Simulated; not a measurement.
# Co (hcp): energies of spin spirals, part 2 of 2

Does Co (hcp) lower its energy by twisting its moments into a spiral? Whether the element takes this structure at low temperature is a separate question.

DFT LDA, scalar-relativistic, plane waves, PAW. The steps go on from the part before.

## 6. Flat spin spiral, q = 0.5 M

File input.yaml:

```yaml
crystal:
  lattice:
    - [2.5100012721, 0.0, 0.0]
    - [-1.255000636, 2.1737248651, 0.0]
    - [0.0, 0.0, 4.0712220633]
  atoms:
    - { symbol: Co, position: [0.3333333333, 0.6666666667, 0.75], spin: 1.79, spin_axis: [1.0, 0.0, 0.0] }
    - { symbol: Co, position: [0.6666666667, 0.3333333333, 0.25], spin: 1.79, spin_axis: [1.0, 0.0, 0.0] }
basis:
  ecutwfc: 420
  ecutrho_ratio: 4
kpoints:
  mp_grid: { grid: [16, 16, 8] }
hamiltonian:
  xc: lda
scf:
  occupations: { method: gaussian, width: 0.05 }
output:
  forces: true
  stress: false
  eigenvalues: true
  populations: true
magnetization:
  noncollinear: true
  spin_orbit: false
  spin_spiral: { q: [0.25, 0.0, 0.0] }
```

Started as:

```sh
$ dft run input.yaml --threads 4 --pin off --max-ram 9216MiB --backend cpu --events-out ev --progress --plain --runs-dir out
```

Standard output:

```text
Warning: RAYON_NUM_THREADS=4 ignored (pool sized by the plan → 4); use --threads N
Engine: dft, aarch64-unknown-linux-gnu
Pseudopotentials: kind: paw
Pseudopotential: Co, paw, valence charge 17, recommended cutoff 420 eV (normal), Co.paw
Functional definition: SPW92
  exchange = slater_x
  correlation = pw_c
Crystal: 2 atoms, lattice volume = 22.213 Å³
Basis set: ecut = 420 eV, 415 PW (Γ)
Bands: 42, of which v1, the nominal top of the filled ones, is band 34 counted from 1 (33 counted from 0)
Symmetry: 4 space group operations
k-points: 365 of 2048
Spin spiral: q = (0.25, 0, 0) of the reciprocal vectors; moments are told in the frame that turns with it, a site's in that at the site
Non-local potential: Co, projectors of the file, l = 0: 3, l = 1: 2, l = 2: 3, l = 3: 1
PAW form: soft (Blöchl's): semilocal exchange-correlation on the pseudo side does not see the compensation charge
PAW frozen core: Co, regenerated for the run's functional, and the local potential with it (the file was generated under x = pbe(κ = 0.804, μ = 0.2195149727645171), c = pbe(β = 0.06672455060314922))
PAW one-centre angular grid: Co, 590 points (default); XC on 64 Gauss nodes
Initial density: superposition of atomic densities (chi_scale 0.1, normalization cell)
Starting moments: Σ|m| = 3.58 μB on 2 of 2 sites
Initial wavefunctions: pseudopotential atomic-orbital guess
Functional: x = slater, c = lda
iter 1 solved again at ethr=1.45e-3 eV; its pass at ethr=3.10e-3 eV (dr2=4.94e-1 eV) is discarded
SCF iter   1: F=—  HF=-10125.184029 eV  |F-HF|=—  |Δ(HF+E_count)|=         —  Δρ=6.76e-2  dr2=4.92e-1  dr2_m=8.43e-2  ethr=1.45e-3  |M|=2.83e0 ∫|m|=3.01e0 μB  |m|>n=0.0e0 m-floor=0.0e0 τ_xc=1.0e-17  β_m=0.30  ⟨swp⟩=1.0  Hψ=80840  notcnv=0
preconditioner: auto → none  [metal: Δε(μ)=0.001 eV  Ē_g=5.949 eV  σ=0.050 eV  W_gap=0.01  n_scr=8 (ndim 8)  ℏωp=33.4 eV  f_vac=0.000  D(μ)=3.68/eV (n_scr^D=66)]
SCF iter   2: F=—  HF=-10125.141724 eV  |F-HF|=—  |Δ(HF+E_count)|=   4.23e-2  Δρ=2.81e-2  dr2=3.16e-2  dr2_m=4.45e-2  ethr=1.45e-3  |M|=2.80e0 ∫|m|=3.00e0 μB  |m|>n=0.0e0 m-floor=0.0e0 τ_xc=7.8e-18  β_m=0.30  ⟨swp⟩=3.0  Hψ=26169  notcnv=0
SCF iter   3: F=—  HF=-10125.148735 eV  |F-HF|=—  |Δ(HF+E_count)|=   7.01e-3  Δρ=2.14e-2  dr2=6.83e-3  dr2_m=2.67e-2  ethr=9.30e-5  |M|=2.77e0 ∫|m|=2.98e0 μB  |m|>n=0.0e0 m-floor=0.0e0 τ_xc=5.9e-18  β_m=0.30  ⟨swp⟩=2.2  Hψ=28546  notcnv=0  defer=772
SCF iter   4: F=—  HF=-10125.155696 eV  |F-HF|=—  |Δ(HF+E_count)|=   6.96e-3  Δρ=1.64e-2  dr2=3.48e-4  dr2_m=1.64e-2  ethr=2.01e-5  |M|=2.74e0 ∫|m|=2.97e0 μB  |m|>n=0.0e0 m-floor=0.0e0 τ_xc=5.1e-18  β_m=0.30  ⟨swp⟩=2.0  Hψ=28425  notcnv=0  defer=780
SCF iter   5: F=—  HF=-10125.163260 eV  |F-HF|=—  |Δ(HF+E_count)|=   7.56e-3  Δρ=1.28e-2  dr2=2.40e-3  dr2_m=1.08e-2  ethr=1.02e-6  |M|=2.72e0 ∫|m|=2.96e0 μB  |m|>n=0.0e0 m-floor=0.0e0 τ_xc=4.6e-18  β_m=0.30  ⟨swp⟩=2.0  Hψ=27044  notcnv=0  defer=780
SCF iter   6: F=—  HF=-10125.167166 eV  |F-HF|=—  |Δ(HF+E_count)|=   3.91e-3  Δρ=1.01e-2  dr2=5.74e-4  dr2_m=7.29e-3  ethr=1.02e-6  |M|=2.71e0 ∫|m|=2.96e0 μB  |m|>n=0.0e0 m-floor=0.0e0 τ_xc=4.3e-18  β_m=0.30  ⟨swp⟩=2.1  Hψ=21405  notcnv=0  defer=780
Mixer restart at iter 6: flushing history
spin-set hold released at iteration 6 (site moments contracting): the magnetisation degrees of freedom join the quasi-Newton model from the next iteration; the mixer history was flushed
SCF iter   7: F=—  HF=-10125.169721 eV  |F-HF|=—  |Δ(HF+E_count)|=   2.55e-3  Δρ=9.00e-3  dr2=1.33e-2  dr2_m=6.02e-3  ethr=1.02e-6  |M|=2.70e0 ∫|m|=2.95e0 μB  |m|>n=0.0e0 m-floor=0.0e0 τ_xc=4.1e-18  β_m=0.59  ⟨swp⟩=2.0  Hψ=26708  notcnv=0  defer=780
SCF iter   8: F=—  HF=-10125.246816 eV  |F-HF|=—  |Δ(HF+E_count)|=   7.71e-2  Δρ=1.10e-1  dr2=2.59e0  dr2_m=1.60e-1  ethr=1.02e-6  |M|=2.67e0 ∫|m|=2.93e0 μB  |m|>n=0.0e0 m-floor=0.0e0 τ_xc=3.8e-18  β_m=0.08  ⟨swp⟩=3.8  Hψ=39230  notcnv=0  defer=780  recentre
[... 2 lines left out ...]
SCF iter  11: F=—  HF=-10125.172782 eV  |F-HF|=—  |Δ(HF+E_count)|=   5.95e-4  Δρ=3.92e-3  dr2=1.15e-4  dr2_m=8.50e-4  ethr=3.69e-7  |M|=2.64e0 ∫|m|=2.92e0 μB  |m|>n=0.0e0 m-floor=0.0e0 τ_xc=3.6e-18  β_m=0.33  ⟨swp⟩=2.7  Hψ=28178  notcnv=0  defer=772
SCF iter  12: F=—  HF=-10125.173129 eV  |F-HF|=—  |Δ(HF+E_count)|=   3.48e-4  Δρ=2.22e-3  dr2=1.99e-5  dr2_m=4.15e-4  ethr=3.38e-7  |M|=2.62e0 ∫|m|=2.90e0 μB  |m|>n=0.0e0 m-floor=0.0e0 τ_xc=3.7e-18  β_m=0.66  ⟨swp⟩=2.8  Hψ=28324  notcnv=0  defer=772
SCF iter  13: F=—  HF=-10125.173262 eV  |F-HF|=—  |Δ(HF+E_count)|=   1.33e-4  Δρ=1.49e-3  dr2=2.80e-4  dr2_m=1.74e-4  ethr=5.85e-8  |M|=2.62e0 ∫|m|=2.90e0 μB  |m|>n=0.0e0 m-floor=0.0e0 τ_xc=3.6e-18  β_m=0.83  ⟨swp⟩=2.7  Hψ=29680  notcnv=0  defer=772
SCF iter  14: F=—  HF=-10125.173261 eV  |F-HF|=—  |Δ(HF+E_count)|=   9.39e-7  Δρ=5.62e-4  dr2=4.52e-5  dr2_m=1.37e-5  ethr=5.85e-8  |M|=2.62e0 ∫|m|=2.90e0 μB  |m|>n=0.0e0 m-floor=0.0e0 τ_xc=3.6e-18  β_m=0.83  ⟨swp⟩=3.0  Hψ=33168  notcnv=0  defer=772
SCF iter  15: F=—  HF=-10125.173260 eV  |F-HF|=—  |Δ(HF+E_count)|=   1.29e-6  Δρ=1.78e-4  dr2=5.45e-6  dr2_m=1.66e-6  ethr=5.85e-8  |M|=2.63e0 ∫|m|=2.90e0 μB  |m|>n=0.0e0 m-floor=0.0e0 τ_xc=3.6e-18  β_m=0.91  ⟨swp⟩=2.7  Hψ=26803  notcnv=0  defer=772
SCF iter  16: F=—  HF=-10125.173261 eV  |F-HF|=—  |Δ(HF+E_count)|=   9.74e-7  Δρ=1.14e-4  dr2=1.80e-6  dr2_m=2.56e-7  ethr=1.60e-8  |M|=2.63e0 ∫|m|=2.90e0 μB  |m|>n=0.0e0 m-floor=0.0e0 τ_xc=3.6e-18  β_m=0.78  ⟨swp⟩=2.3  Hψ=18899  notcnv=0  defer=772
SCF iter  17: F=—  HF=-10125.173261 eV  |F-HF|=—  |Δ(HF+E_count)|=   3.97e-7  Δρ=3.09e-4  dr2=1.99e-5  dr2_m=1.15e-6  ethr=5.29e-9  |M|=2.63e0 ∫|m|=2.90e0 μB  |m|>n=0.0e0 m-floor=0.0e0 τ_xc=3.7e-18  β_m=0.47  ⟨swp⟩=2.0  Hψ=19716  notcnv=0  defer=772  recentre
iter 18 met the thresholds in force, and the SCF goes on: an eigenvalue changes by 0.97 meV, over its tolerance of 0.50 meV (output.eigenvalues, Limitations)
SCF iter  18: F=-10125.173261 eV  HF=-10125.173261 eV  |F-HF|=3.44e-8  |Δ(HF+E_count)|=   5.75e-7  Δρ=1.50e-5  dr2=3.81e-8  dr2_m=6.89e-9  ethr=2.94e-10  |M|=2.63e0 ∫|m|=2.90e0 μB  |m|>n=0.0e0 m-floor=0.0e0 τ_xc=3.6e-18  β_m=0.73  ⟨swp⟩=8.2  Hψ=68202  notcnv=0
SCF iter  19: F=-10125.173261 eV  HF=-10125.173261 eV  |F-HF|=5.63e-9  |Δ(HF+E_count)|=   1.20e-9  Δρ=5.42e-6  dr2=6.54e-9  dr2_m=9.48e-10  ethr=1.12e-10  |M|=2.63e0 ∫|m|=2.90e0 μB  |m|>n=0.0e0 m-floor=0.0e0 τ_xc=3.7e-18  ⟨swp⟩=2.8  Hψ=49476  notcnv=0
SCF 1 converged in 19 iterations: F = -10125.173261 eV  dr2 = 6.54e-9
SCF converged after 19 iterations
an eigenvalue changed by more than its tolerance at an iteration that met the thresholds in force, so the SCF went on 1 time: the last check found none over its tolerance
Magnetization: |M| = 2.6257 μB,  M = (+2.6256, +0.0016, +0.0000) μB
Absolute magnetization: 2.9063 μB (∫|m|, with the PAW one-centre terms)
  site 0: m = (+1.3927, +0.1526, +0.0000) μB, |m| = 1.4010 μB  (R = 1.03 Å)
  site 1: m = (+1.3929, -0.1509, +0.0000) μB, |m| = 1.4010 μB  (R = 1.03 Å)
Free energy (F): -10125.173261 eV
Harris-Foulkes:  -10125.173261 eV  (|F-HF|=5.63e-9)
Internal energy: -10125.169031 eV  (E = F + TS)
E sigma→0 (E₀):  -10125.171146 eV
Entropy (-TS):   -0.004230 eV (-2.115 meV/atom)
Fermi energy:    17.762651 eV
--- Per-component energies (eV) ---
  E_band       = -510.729127
  E_kinetic    = 906.302745
  E_local      = -5739.569035  (includes V_loc(G=0)·N_el)
  E_nonlocal   = 917.881684
  E_hartree    = 2394.509617
  E_xc         = -314.496172
  E_vxc        = -408.266109  (∫ρ·V_xc dr)
  E_paw        = -2903.677342  (= ΣΔE_a)
  E_vpaw       = -976.099003  (= ΣTr[D̂ρ^β])
  E_aug_tail   = 0.000062  (compensation charges beyond the density's cutoff)
  E_ewald      = -5386.957091
  E_core_change = 0.836501  (= ΣΔE_core)
  E_smearing   = -0.004230  (= −TS)
  E_closure    = 0.000000  (closes the sum)
  Σ components = -10125.173261   (vs F -10125.173261, Δ=0.00e0)
--- Forces (eV/Å), atoms counted from 1 ---
  atom   1  Co     0.04004777     0.02312159     0.00000000
  atom   2  Co    -0.04004763    -0.02312151    -0.00000000
  max |Σ_I F_I| component: 1.37e-7 eV/Å
--- Band table (eV; the first three rows and the last of 365) ---
  k-point 0: bands = ["-77.3026", "-77.2536", "-75.6821", "-75.6307", "-41.0776", "-40.8945", "-40.8590", "-40.8266", "-40.7884", "-40.7795", "-39.5049", "-39.3278", "-39.2904", "-39.2532", "-39.2035", "-39.1967", "9.3559", "9.4981", "13.0708", "13.8549", "15.0904", "15.3496", "15.5374", "15.5849", "15.6397", "15.8152", "15.8615", "15.9038", "16.4890", "16.5046", "16.7576", "16.8413", "16.8704", "16.9155", "17.1840", "17.2693", "17.5210", "18.6339", "19.5812", "20.1252", "23.9705", "24.7633"]
  k-point 1: bands = ["-77.3007", "-77.2554", "-75.6801", "-75.6327", "-41.0668", "-40.8933", "-40.8604", "-40.8248", "-40.7996", "-40.7813", "-39.4933", "-39.3264", "-39.2917", "-39.2513", "-39.2084", "-39.2054", "9.5062", "9.6473", "13.0445", "13.7685", "15.0732", "15.2934", "15.3272", "15.5171", "15.7868", "15.8159", "15.8348", "16.0265", "16.1620", "16.4310", "16.7736", "16.8003", "16.8628", "16.9735", "17.1433", "17.3700", "17.5846", "18.6153", "19.0965", "19.6423", "24.9934", "25.6691"]
  k-point 2: bands = ["-77.2954", "-77.2608", "-75.6746", "-75.6383", "-41.0362", "-40.8901", "-40.8643", "-40.8311", "-40.8197", "-40.7864", "-39.4603", "-39.3224", "-39.2954", "-39.2460", "-39.2417", "-39.2108", "9.9470", "10.0856", "12.8800", "13.3875", "15.0479", "15.0688", "15.2276", "15.4409", "15.4457", "15.7058", "15.8540", "15.9491", "16.2573", "16.3163", "16.7318", "16.7523", "16.8242", "16.9954", "17.0414", "17.5753", "17.7580", "18.3215", "18.5494", "19.0053", "27.1673", "27.7220"]
  k-point 364: bands = ["-77.2547", "-77.2547", "-75.6318", "-75.6318", "-41.0732", "-41.0732", "-40.8760", "-40.8759", "-40.8423", "-40.8423", "-39.5156", "-39.5156", "-39.2926", "-39.2926", "-39.2703", "-39.2702", "12.9265", "12.9265", "13.5948", "13.5948", "14.3318", "14.3318", "15.3217", "15.3217", "16.1607", "16.1607", "16.3120", "16.3121", "16.9454", "16.9454", "17.0315", "17.0315", "17.6717", "17.6717", "18.3450", "18.3450", "18.4977", "18.4978", "19.1342", "19.1342", "27.3458", "27.3458"]
--- Löwdin populations: 2 sites ---
  site symbol       q [e]
     0     Co     16.7895
     1     Co     16.7895
  spilling = 0.012384 (of n_electrons = 34.000000)
```

It took 68 s on 4 threads of Arm Neoverse V2, shared host; peak memory 0.86 GiB.


## 7. Flat spin spiral, q = 0.5 K

Changes to input.yaml since step 6:

```diff
@@ -25,2 +25,2 @@
   spin_orbit: false
-  spin_spiral: { q: [0.25, 0.0, 0.0] }
+  spin_spiral: { q: [0.16666667, 0.16666667, 0.0] }
```

Started as:

```sh
$ dft run input.yaml --threads 4 --pin off --max-ram 9216MiB --backend cpu --events-out ev --progress --plain --runs-dir out
```

Standard output (excerpt; [...] marks lines left out):

```text
Warning: RAYON_NUM_THREADS=4 ignored (pool sized by the plan → 4); use --threads N
[...]
[... 3 set-up lines as earlier in the session ...]
[...]
Crystal: 2 atoms, lattice volume = 22.213 Å³
Basis set: ecut = 420 eV, 415 PW (Γ)
Bands: 42, of which v1, the nominal top of the filled ones, is band 34 counted from 1 (33 counted from 0)
[... 1 set-up line as earlier in the session ...]
k-points: 365 of 2048
Spin spiral: q = (0.16666667, 0.16666667, 0) of the reciprocal vectors; moments are told in the frame that turns with it, a site's in that at the site
[...]
Starting moments: Σ|m| = 3.58 μB on 2 of 2 sites
[...]
SCF converged after 13 iterations
Magnetization: |M| = 2.5303 μB,  M = (+2.5303, +0.0000, +0.0000) μB
Absolute magnetization: 2.7995 μB (∫|m|, with the PAW one-centre terms)
  site 0: m = (+1.3513, +0.0000, +0.0000) μB, |m| = 1.3513 μB  (R = 1.03 Å)
  site 1: m = (+1.3513, +0.0000, +0.0000) μB, |m| = 1.3513 μB  (R = 1.03 Å)
Free energy (F): -10125.131298 eV
[...]
E sigma→0 (E₀):  -10125.128929 eV
Entropy (-TS):   -0.004738 eV (-2.369 meV/atom)
Fermi energy:    17.767052 eV
[...]
--- Forces (eV/Å), atoms counted from 1 ---
  atom   1  Co     0.00733734    -0.00423621     0.00000000
  atom   2  Co    -0.00733733     0.00423621    -0.00000000
[...]
--- Band table (eV; the first three rows and the last of 365) ---
[...]
--- Löwdin populations: 2 sites ---
  site symbol       q [e]
     0     Co     16.7887
     1     Co     16.7887
  spilling = 0.012431 (of n_electrons = 34.000000)
```

It took 66 s on 4 threads of Arm Neoverse V2, shared host; peak memory 0.86 GiB.

This gives: no gap, moments in the atoms' spheres Co 1.35 μB.

## 8. Flat spin spiral, q = 0.5 A

Changes to input.yaml since step 7:

```diff
@@ -25,2 +25,2 @@
   spin_orbit: false
-  spin_spiral: { q: [0.16666667, 0.16666667, 0.0] }
+  spin_spiral: { q: [0.0, 0.0, 0.25] }
```

Started as:

```sh
$ dft run input.yaml --threads 4 --pin off --max-ram 9216MiB --backend cpu --events-out ev --progress --plain --runs-dir out
```

Standard output (excerpt; [...] marks lines left out):

```text
Warning: RAYON_NUM_THREADS=4 ignored (pool sized by the plan → 4); use --threads N
[...]
[... 3 set-up lines as earlier in the session ...]
[...]
Crystal: 2 atoms, lattice volume = 22.213 Å³
Basis set: ecut = 420 eV, 415 PW (Γ)
Bands: 42, of which v1, the nominal top of the filled ones, is band 34 counted from 1 (33 counted from 0)
[... 1 set-up line as earlier in the session ...]
k-points: 150 of 2048
Spin spiral: q = (0, 0, 0.25) of the reciprocal vectors; moments are told in the frame that turns with it, a site's in that at the site
[...]
Starting moments: Σ|m| = 3.58 μB on 2 of 2 sites
[...]
SCF iter   1: F=—  HF=-10125.296119 eV  |F-HF|=—  |Δ(HF+E_count)|=         —  Δρ=6.52e-2  dr2=4.58e-1  dr2_m=8.51e-2  ethr=1.35e-3  |M|=3.03e0 ∫|m|=3.15e0 μB  |m|>n=0.0e0 m-floor=0.0e0 τ_xc=5.8e-18  β_m=0.30  ⟨swp⟩=1.1  Hψ=30344  notcnv=0
[...]
SCF converged after 11 iterations
Magnetization: |M| = 2.9718 μB,  M = (+2.9718, +0.0000, +0.0000) μB
Absolute magnetization: 3.2329 μB (∫|m|, with the PAW one-centre terms)
  site 0: m = (+1.5512, +0.0000, +0.0000) μB, |m| = 1.5512 μB  (R = 1.03 Å)
  site 1: m = (+1.5512, +0.0000, +0.0000) μB, |m| = 1.5512 μB  (R = 1.03 Å)
Free energy (F): -10125.301805 eV
[...]
E sigma→0 (E₀):  -10125.300680 eV
Entropy (-TS):   -0.002250 eV (-1.125 meV/atom)
Fermi energy:    17.762896 eV
[...]
--- Forces (eV/Å), atoms counted from 1 ---
  atom   1  Co     0.00000000     0.00000000     0.00000000
  atom   2  Co     0.00000000    -0.00000000     0.00000000
[...]
--- Band table (eV; the first three rows and the last of 150) ---
[...]
--- Löwdin populations: 2 sites ---
  site symbol       q [e]
     0     Co     16.7878
     1     Co     16.7878
  spilling = 0.012484 (of n_electrons = 34.000000)
```

It took 19 s on 4 threads of Arm Neoverse V2, shared host; peak memory 0.56 GiB.

This gives: no gap, moments in the atoms' spheres Co 1.55 μB.

## 9. Flat spin spiral, q = 0.25 M

Changes to input.yaml since step 8:

```diff
@@ -25,2 +25,2 @@
   spin_orbit: false
-  spin_spiral: { q: [0.0, 0.0, 0.25] }
+  spin_spiral: { q: [0.125, 0.0, 0.0] }
```

Started as:

```sh
$ dft run input.yaml --threads 4 --pin off --max-ram 9216MiB --backend cpu --events-out ev --progress --plain --runs-dir out
```

Standard output (excerpt; [...] marks lines left out):

```text
Warning: RAYON_NUM_THREADS=4 ignored (pool sized by the plan → 4); use --threads N
[...]
[... 3 set-up lines as earlier in the session ...]
[...]
Crystal: 2 atoms, lattice volume = 22.213 Å³
Basis set: ecut = 420 eV, 415 PW (Γ)
Bands: 42, of which v1, the nominal top of the filled ones, is band 34 counted from 1 (33 counted from 0)
[... 1 set-up line as earlier in the session ...]
k-points: 365 of 2048
Spin spiral: q = (0.125, 0, 0) of the reciprocal vectors; moments are told in the frame that turns with it, a site's in that at the site
[...]
Starting moments: Σ|m| = 3.58 μB on 2 of 2 sites
[...]
SCF iter   1: F=—  HF=-10125.301989 eV  |F-HF|=—  |Δ(HF+E_count)|=         —  Δρ=6.45e-2  dr2=4.47e-1  dr2_m=9.55e-2  ethr=1.31e-3  |M|=3.08e0 ∫|m|=3.19e0 μB  |m|>n=0.0e0 m-floor=0.0e0 τ_xc=5.5e-18  β_m=0.30  ⟨swp⟩=1.1  Hψ=74688  notcnv=0
[...]
SCF converged after 18 iterations
an eigenvalue changed by more than its tolerance at an iteration that met the thresholds in force, so the SCF went on 1 time: the last check found none over its tolerance
Magnetization: |M| = 3.0575 μB,  M = (+3.0575, +0.0000, +0.0000) μB
Absolute magnetization: 3.3122 μB (∫|m|, with the PAW one-centre terms)
  site 0: m = (+1.5918, +0.0223, +0.0000) μB, |m| = 1.5919 μB  (R = 1.03 Å)
  site 1: m = (+1.5918, -0.0223, +0.0000) μB, |m| = 1.5919 μB  (R = 1.03 Å)
Free energy (F): -10125.310141 eV
[...]
E sigma→0 (E₀):  -10125.308896 eV
Entropy (-TS):   -0.002491 eV (-1.245 meV/atom)
Fermi energy:    17.742444 eV
[...]
--- Forces (eV/Å), atoms counted from 1 ---
  atom   1  Co     0.00726685     0.00419552    -0.00000000
  atom   2  Co    -0.00726682    -0.00419550     0.00000000
[...]
--- Band table (eV; the first three rows and the last of 365) ---
[...]
--- Löwdin populations: 2 sites ---
  site symbol       q [e]
     0     Co     16.7875
     1     Co     16.7875
  spilling = 0.012499 (of n_electrons = 34.000000)
```

Wall time 68 s (4 threads of Arm Neoverse V2, shared host); peak memory 0.85 GiB.

In short: no gap, moments in the atoms' spheres Co 1.59 μB.

## 10. Flat spin spiral, q = 0.75 M

Changes to input.yaml since step 9:

```diff
@@ -25,2 +25,2 @@
   spin_orbit: false
-  spin_spiral: { q: [0.125, 0.0, 0.0] }
+  spin_spiral: { q: [0.375, 0.0, 0.0] }
```

Started as:

```sh
$ dft run input.yaml --threads 4 --pin off --max-ram 9216MiB --backend cpu --events-out ev --progress --plain --runs-dir out
```

Standard output (excerpt; [...] marks lines left out):

```text
Warning: RAYON_NUM_THREADS=4 ignored (pool sized by the plan → 4); use --threads N
[...]
[... 3 set-up lines as earlier in the session ...]
[...]
Crystal: 2 atoms, lattice volume = 22.213 Å³
Basis set: ecut = 420 eV, 415 PW (Γ)
Bands: 42, of which v1, the nominal top of the filled ones, is band 34 counted from 1 (33 counted from 0)
[... 1 set-up line as earlier in the session ...]
k-points: 365 of 2048
Spin spiral: q = (0.375, 0, 0) of the reciprocal vectors; moments are told in the frame that turns with it, a site's in that at the site
[...]
Starting moments: Σ|m| = 3.58 μB on 2 of 2 sites
[...]
SCF iter   1: F=—  HF=-10125.060315 eV  |F-HF|=—  |Δ(HF+E_count)|=         —  Δρ=7.09e-2  dr2=5.40e-1  dr2_m=1.76e-1  ethr=1.59e-3  |M|=2.58e0 ∫|m|=2.83e0 μB  |m|>n=0.0e0 m-floor=0.0e0 τ_xc=1.4e-17  β_m=0.30  ⟨swp⟩=1.2  Hψ=82228  notcnv=0
[...]
SCF converged after 23 iterations
Magnetization: |M| = 2.0545 μB,  M = (+2.0545, -0.0081, +0.0000) μB
Absolute magnetization: 2.4467 μB (∫|m|, with the PAW one-centre terms)
  site 0: m = (+1.1173, +0.4138, +0.0000) μB, |m| = 1.1914 μB  (R = 1.03 Å)
  site 1: m = (+1.1140, -0.4226, +0.0000) μB, |m| = 1.1914 μB  (R = 1.03 Å)
Free energy (F): -10125.057682 eV
[...]
E sigma→0 (E₀):  -10125.055337 eV
Entropy (-TS):   -0.004689 eV (-2.344 meV/atom)
Fermi energy:    17.755924 eV
[...]
--- Forces (eV/Å), atoms counted from 1 ---
  atom   1  Co     0.05832630     0.03367471     0.00000000
  atom   2  Co    -0.05832470    -0.03367378    -0.00000000
[...]
--- Band table (eV; the first three rows and the last of 365) ---
[...]
--- Löwdin populations: 2 sites ---
  site symbol       q [e]
     0     Co     16.7878
     1     Co     16.7877
  spilling = 0.012483 (of n_electrons = 34.000000)
```

It took 87 s on 4 threads of Arm Neoverse V2, shared host; peak memory 0.87 GiB.


## 11. Results

What follows sums up all 2 parts.

Energies count from the first row and have the smearing extrapolated to zero.

| wave vector | energy (meV/cell) | largest spin moment (μB) | gap on the mesh (eV) | time |
| --- | --- | --- | --- | --- |
| Γ | 0.0 | 1.63 | under the smearing | 14 s |
| M | 356.7 | 1.06 | under the smearing | 79 s |
| K | 372.5 | 0.93 | under the smearing | 82 s |
| A | 234.6 | 1.39 | under the smearing | 23 s |
| 0.5 of the way to M | 198.2 | 1.40 | under the smearing | 68 s |
| 0.5 of the way to K | 240.4 | 1.35 | under the smearing | 66 s |
| 0.5 of the way to A | 68.6 | 1.55 | under the smearing | 19 s |
| 0.25 of the way to M | 60.4 | 1.59 | under the smearing | 68 s |
| 0.75 of the way to M | 314.0 | 1.19 | under the smearing | 87 s |

The lowest is «Γ», 60.4 meV/cell under the next and 372.5 under the highest. The ferromagnet is stable against the spirals tried. The moment isn't rigid: it ranges from 0.93 to 1.63 μB, so a Heisenberg picture is rough. Each run may end in a state that isn't the lowest of its kind.
